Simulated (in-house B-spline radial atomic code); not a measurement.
# Mt²⁺: binding energies from hole states

Wanted: ΔSCF binding energies of Mt²⁺.

Program: in-house B-spline radial atomic code version 1. Level of theory: Dirac-Hartree-Fock, average of configuration, Fermi nucleus, basis-set limit. These are calculated values, not measurements, unless marked.

## 1. The atom as given

* element: meitnerium (Z = 109)
* charge: +2
* electrons: 107
* configuration: [Rn] 5f14 6d5 7s2
* Hamiltonian: Dirac-Coulomb
* nucleus: Fermi, rms radius 6.020 fm

Outer shells as boxes (Hund's rule):

[Rn] 5f14 6d5 7s2
```
[Rn] core
5f [↑↓][↑↓][↑↓][↑↓][↑↓][↑↓][↑↓]
6d [↑ ][↑ ][↑ ][↑ ][↑ ]
7s [↑↓]
```

The boxes draw the filling by Hund's rule, which heavy ions in jj coupling don't follow; these runs average over all states of the configuration.

The configuration is taken from the isoelectronic series, and need not be the lowest at this charge.

The run's settings:

```ini
Z = 109
electrons = 107.0
configuration = [Rn] 5f14 6d5 7s2
hamiltonian = dirac
method = hf
spin_polarised = False
nucleus = fermi
rms_radius = 6.019619753085271
mass_number = 277
atomic_mass = 277.153525
speed_of_light = 137.035999084
```

From the earlier run of the reference: total energy -43924.648441 hartree. Levels, eight at most:

| orbital | occupation | energy (eV) | <r> (bohr) |
| --- | --- | --- | --- |
| 6s1/2 | 2 | -151.39 | 1.009 |
| 6p1/2 | 2 | -112.46 | 1.085 |
| 5f5/2 | 6 | -88.378 | 0.7632 |
| 5f7/2 | 8 | -83.237 | 0.7819 |
| 6p3/2 | 4 | -75.926 | 1.318 |
| 6d3/2 | 2 | -32.546 | 1.717 |
| 6d5/2 | 3 | -30.205 | 1.820 |
| 7s1/2 | 2 | -28.263 | 2.443 |

## 2. The 3d3/2 hole

In configurations, a minus sign after the shell means j = l − 1/2 and a plus sign j = l + 1/2; the count of electrons follows.

The settings differ from step 1 so:

```diff
@@ -1,4 +1,4 @@
 Z = 109
-electrons = 107.0
-configuration = [Rn] 5f14 6d5 7s2
+electrons = 106.0
+configuration = 1s2 2s2 2p6 3s2 3p6 3d-3 3d+6 4s2 4p6 4d10 4f14 5s2 5p6 5d10 5f14 6s2 6p6 6d5 7s2
 hamiltonian = dirac
```

The program writes no log. Results of the run, from its result record (rounded, main fields):

```text
{
  "status": "converged",
  "iterations": 10,
  "energy [hartree]": {"total": -43698.1603758, "kinetic": 60556.7242165, "nuclear": -119105.410567, "coulomb": 15476.9562991, "exact_exchange": -626.43032446},
  "breit [hartree]": {"gaunt": 78.91598, "retardation": -8.048808, "frequency_dependence": -2.262093},
  "qed [hartree]": {"self_energy": 75.01995, "uehling": -25.36027, "wichmann_kroll": 1.576801},
  "recoil [hartree]": 0.04388852,
  "total_with_corrections [hartree]": -43578.2749261,
  "orbitals [hartree, bohr; first row names the columns]": [
    ["name", "occ", "eps", "<r>"],
    ["1s1/2", 2.0, -6578.5722, 0.010342],
    ["2s1/2", 2.0, -1332.9214, 0.042423],
    ["2p1/2", 2.0, -1294.2895, 0.033234],
    ["2p3/2", 4.0, -952.48101, 0.046041],
    ["3s1/2", 2.0, -361.41645, 0.11174],
    ["3p1/2", 2.0, -343.01451, 0.10366],
    ["3p3/2", 4.0, -260.24114, 0.12625],
    ["3d3/2", 3.0, -232.92256, 0.10833],
    ["3d5/2", 6.0, -218.32221, 0.11404],
    ["4s1/2", 2.0, -105.18357, 0.23933],
    ["4p1/2", 2.0, -96.450387, 0.23513],
    ["4p3/2", 4.0, -72.591677, 0.2757],
    ["4d3/2", 4.0, -59.026832, 0.26685],
    ["4d5/2", 6.0, -55.1019, 0.2782],
    ["4f5/2", 6.0, -37.262883, 0.25734],
    ["4f7/2", 8.0, -36.198536, 0.26208],
    ["5s1/2", 2.0, -28.374587, 0.47814],
    ["5p1/2", 2.0, -24.461248, 0.48752],
    ["5p3/2", 4.0, -17.803567, 0.56739],
    ["5d3/2", 4.0, -12.012097, 0.60369],
    ["5d5/2", 6.0, -11.037295, 0.62829],
    ["5f5/2", 6.0, -4.1105031, 0.73808],
    ["5f7/2", 8.0, -3.9239816, 0.75386],
    ["6s1/2", 2.0, -6.2702723, 0.99228],
    ["6p1/2", 2.0, -4.8074433, 1.0622],
    ["6p3/2", 4.0, -3.3937409, 1.2809],
    ["6d3/2", 2.0, -1.7146265, 1.6092],
    ["6d5/2", 3.0, -1.6126583, 1.6952],
    ["7s1/2", 2.0, -1.4436209, 2.2861]
  ],
  "sum_r [bohr^k]": {"-1": 1093.382, "1": 53.68336, "2": 58.09559},
  "energy_minus_base [hartree]": 226.488065,
  "energy_minus_base_with_corrections [hartree]": 225.883712
}
```

Run time: 2 s. Hardware: 1 thread, shared host.

energy_minus_base is the energy less that of the reference run.

## 3. The 3d5/2 hole

The run's settings:

```ini
Z = 109
electrons = 106.0
configuration = 1s2 2s2 2p6 3s2 3p6 3d-4 3d+5 4s2 4p6 4d10 4f14 5s2 5p6 5d10 5f14 6s2 6p6 6d5 7s2
hamiltonian = dirac
method = hf
spin_polarised = False
nucleus = fermi
rms_radius = 6.019619753085271
mass_number = 277
atomic_mass = 277.153525
speed_of_light = 137.035999084
```

From the record:

```text
{
  "status": "converged",
  "iterations": 10,
  "energy [hartree]": {"total": -43712.6373489, "kinetic": 60601.2884844, "nuclear": -119172.510677, "coulomb": 15485.4857398, "exact_exchange": -626.900896484},
  "breit [hartree]": {"gaunt": 79.12572, "retardation": -8.05285, "frequency_dependence": -2.251613},
  "qed [hartree]": {"self_energy": 74.98627, "uehling": -25.35869, "wichmann_kroll": 1.576711},
  "recoil [hartree]": 0.04384184,
  "total_with_corrections [hartree]": -43592.5679629,
  "orbitals [hartree, bohr; first row names the columns]": [
    ["name", "occ", "eps", "<r>"],
    ["1s1/2", 2.0, -6577.9435, 0.010342],
    ["2s1/2", 2.0, -1332.4255, 0.042427],
    ["2p1/2", 2.0, -1293.9889, 0.033247],
    ["2p3/2", 4.0, -951.81094, 0.04604],
    ["3s1/2", 2.0, -361.25885, 0.11176],
    ["3p1/2", 2.0, -343.4269, 0.10367],
    ["3p3/2", 4.0, -259.88823, 0.12632],
    ["3d3/2", 4.0, -232.86183, 0.10784],
    ["3d5/2", 5.0, -218.09537, 0.11464],
    ["4s1/2", 2.0, -105.15837, 0.23938],
    ["4p1/2", 2.0, -96.469507, 0.23513],
    ["4p3/2", 4.0, -72.555495, 0.27578],
    ["4d3/2", 4.0, -59.10023, 0.26714],
    ["4d5/2", 6.0, -55.023896, 0.27796],
    ["4f5/2", 6.0, -37.377202, 0.25694],
    ["4f7/2", 8.0, -36.111606, 0.2625],
    ["5s1/2", 2.0, -28.3705, 0.4782],
    ["5p1/2", 2.0, -24.467332, 0.48751],
    ["5p3/2", 4.0, -17.796058, 0.56754],
    ["5d3/2", 4.0, -12.029106, 0.60339],
    ["5d5/2", 6.0, -11.022003, 0.62871],
    ["5f5/2", 6.0, -4.1301955, 0.73668],
    ["5f7/2", 8.0, -3.9117992, 0.75498],
    ["6s1/2", 2.0, -6.269973, 0.99235],
    ["6p1/2", 2.0, -4.8085375, 1.0621],
    ["6p3/2", 4.0, -3.3928391, 1.2812],
    ["6d3/2", 2.0, -1.7166012, 1.608],
    ["6d5/2", 3.0, -1.6111645, 1.6964],
    ["7s1/2", 2.0, -1.4436555, 2.2861]
  ],
  "sum_r [bohr^k]": {"-1": 1093.998, "1": 53.68516, "2": 58.10838},
  "energy_minus_base [hartree]": 212.011092,
  "energy_minus_base_with_corrections [hartree]": 211.590675
}
```

Run time: 2 s. Hardware: 1 thread, shared host.

## 4. The 4s hole

The run's settings:

```ini
Z = 109
electrons = 106.0
configuration = 1s2 2s2 2p6 3s2 3p6 3d10 4s1 4p6 4d10 4f14 5s2 5p6 5d10 5f14 6s2 6p6 6d5 7s2
hamiltonian = dirac
method = hf
spin_polarised = False
nucleus = fermi
rms_radius = 6.019619753085271
mass_number = 277
atomic_mass = 277.153525
speed_of_light = 137.035999084
```

From the record:

```text
{
  "status": "converged",
  "iterations": 10,
  "energy [hartree]": {"total": -43822.7411469, "kinetic": 60603.6847929, "nuclear": -119364.463389, "coulomb": 15568.5251819, "exact_exchange": -630.487733098},
  "breit [hartree]": {"gaunt": 79.36973, "retardation": -8.097922, "frequency_dependence": -2.264387},
  "qed [hartree]": {"self_energy": 74.63932, "uehling": -25.22449, "wichmann_kroll": 1.569084},
  "recoil [hartree]": 0.04334607,
  "total_with_corrections [hartree]": -43702.7064728,
  "orbitals [hartree, bohr; first row names the columns]": [
    ["name", "occ", "eps", "<r>"],
    ["1s1/2", 2.0, -6575.0495, 0.010342],
    ["2s1/2", 2.0, -1329.0937, 0.042438],
    ["2p1/2", 2.0, -1290.6915, 0.033247],
    ["2p3/2", 4.0, -948.69705, 0.046061],
    ["3s1/2", 2.0, -359.1771, 0.11206],
    ["3p1/2", 2.0, -341.15313, 0.1039],
    ["3p3/2", 4.0, -258.33463, 0.12661],
    ["3d3/2", 4.0, -230.56583, 0.10824],
    ["3d5/2", 6.0, -215.99917, 0.11452],
    ["4s1/2", 1.0, -104.79649, 0.24083],
    ["4p1/2", 2.0, -95.644584, 0.23604],
    ["4p3/2", 4.0, -71.985253, 0.27699],
    ["4d3/2", 4.0, -58.623426, 0.26854],
    ["4d5/2", 6.0, -54.65083, 0.27971],
    ["4f5/2", 6.0, -36.979394, 0.25896],
    ["4f7/2", 8.0, -35.83125, 0.26414],
    ["5s1/2", 2.0, -28.26511, 0.47894],
    ["5p1/2", 2.0, -24.401073, 0.48868],
    ["5p3/2", 4.0, -17.748295, 0.5688],
    ["5d3/2", 4.0, -11.985764, 0.6052],
    ["5d5/2", 6.0, -10.995038, 0.63027],
    ["5f5/2", 6.0, -4.1138046, 0.73954],
    ["5f7/2", 8.0, -3.9117846, 0.75663],
    ["6s1/2", 2.0, -6.257898, 0.994],
    ["6p1/2", 2.0, -4.804241, 1.0635],
    ["6p3/2", 4.0, -3.3886909, 1.2829],
    ["6d3/2", 2.0, -1.7140323, 1.6109],
    ["6d5/2", 3.0, -1.6101064, 1.6985],
    ["7s1/2", 2.0, -1.4418722, 2.289]
  ],
  "sum_r [bohr^k]": {"-1": 1095.755, "1": 53.69974, "2": 58.28249},
  "energy_minus_base [hartree]": 101.907294,
  "energy_minus_base_with_corrections [hartree]": 101.452165
}
```

Run time: 2.1 s. Hardware: 1 thread, shared host.

## 5. The 4p1/2 hole

The run's settings:

```ini
Z = 109
electrons = 106.0
configuration = 1s2 2s2 2p6 3s2 3p6 3d10 4s2 4p-1 4p+4 4d10 4f14 5s2 5p6 5d10 5f14 6s2 6p6 6d5 7s2
hamiltonian = dirac
method = hf
spin_polarised = False
nucleus = fermi
rms_radius = 6.019619753085271
mass_number = 277
atomic_mass = 277.153525
speed_of_light = 137.035999084
```

From the record:

```text
{
  "status": "converged",
  "iterations": 10,
  "energy [hartree]": {"total": -43831.5176243, "kinetic": 60615.8203036, "nuclear": -119381.693504, "coulomb": 15565.2811031, "exact_exchange": -630.925527307},
  "breit [hartree]": {"gaunt": 79.20527, "retardation": -8.09025, "frequency_dependence": -2.274809},
  "qed [hartree]": {"self_energy": 74.89419, "uehling": -25.31342, "wichmann_kroll": 1.573436},
  "recoil [hartree]": 0.04377716,
  "total_with_corrections [hartree]": -43711.479428,
  "orbitals [hartree, bohr; first row names the columns]": [
    ["name", "occ", "eps", "<r>"],
    ["1s1/2", 2.0, -6575.4603, 0.010342],
    ["2s1/2", 2.0, -1329.3323, 0.042431],
    ["2p1/2", 2.0, -1290.7345, 0.033251],
    ["2p3/2", 4.0, -948.85057, 0.046059],
    ["3s1/2", 2.0, -359.3665, 0.11196],
    ["3p1/2", 2.0, -341.07466, 0.10399],
    ["3p3/2", 4.0, -258.42065, 0.12661],
    ["3d3/2", 4.0, -230.59104, 0.10821],
    ["3d5/2", 6.0, -216.06787, 0.11451],
    ["4s1/2", 2.0, -104.4035, 0.24017],
    ["4p1/2", 1.0, -96.073079, 0.23677],
    ["4p3/2", 4.0, -72.193661, 0.27675],
    ["4d3/2", 4.0, -58.434225, 0.26873],
    ["4d5/2", 6.0, -54.730819, 0.27957],
    ["4f5/2", 6.0, -36.923387, 0.25896],
    ["4f7/2", 8.0, -35.872488, 0.26405],
    ["5s1/2", 2.0, -28.3104, 0.47915],
    ["5p1/2", 2.0, -24.351364, 0.48845],
    ["5p3/2", 4.0, -17.765838, 0.5686],
    ["5d3/2", 4.0, -11.971183, 0.60538],
    ["5d5/2", 6.0, -11.001346, 0.63011],
    ["5f5/2", 6.0, -4.1104864, 0.73967],
    ["5f7/2", 8.0, -3.9128273, 0.75647],
    ["6s1/2", 2.0, -6.2659626, 0.99339],
    ["6p1/2", 2.0, -4.7946783, 1.0644],
    ["6p3/2", 4.0, -3.3910596, 1.2824],
    ["6d3/2", 2.0, -1.7121372, 1.6119],
    ["6d5/2", 3.0, -1.6103317, 1.6981],
    ["7s1/2", 2.0, -1.4431417, 2.2873]
  ],
  "sum_r [bohr^k]": {"-1": 1095.916, "1": 53.69648, "2": 58.26262},
  "energy_minus_base [hartree]": 93.1308164,
  "energy_minus_base_with_corrections [hartree]": 92.6792097
}
```

It took 2 s on 1 thread, shared host.

(Continued in part 2 of 2.)
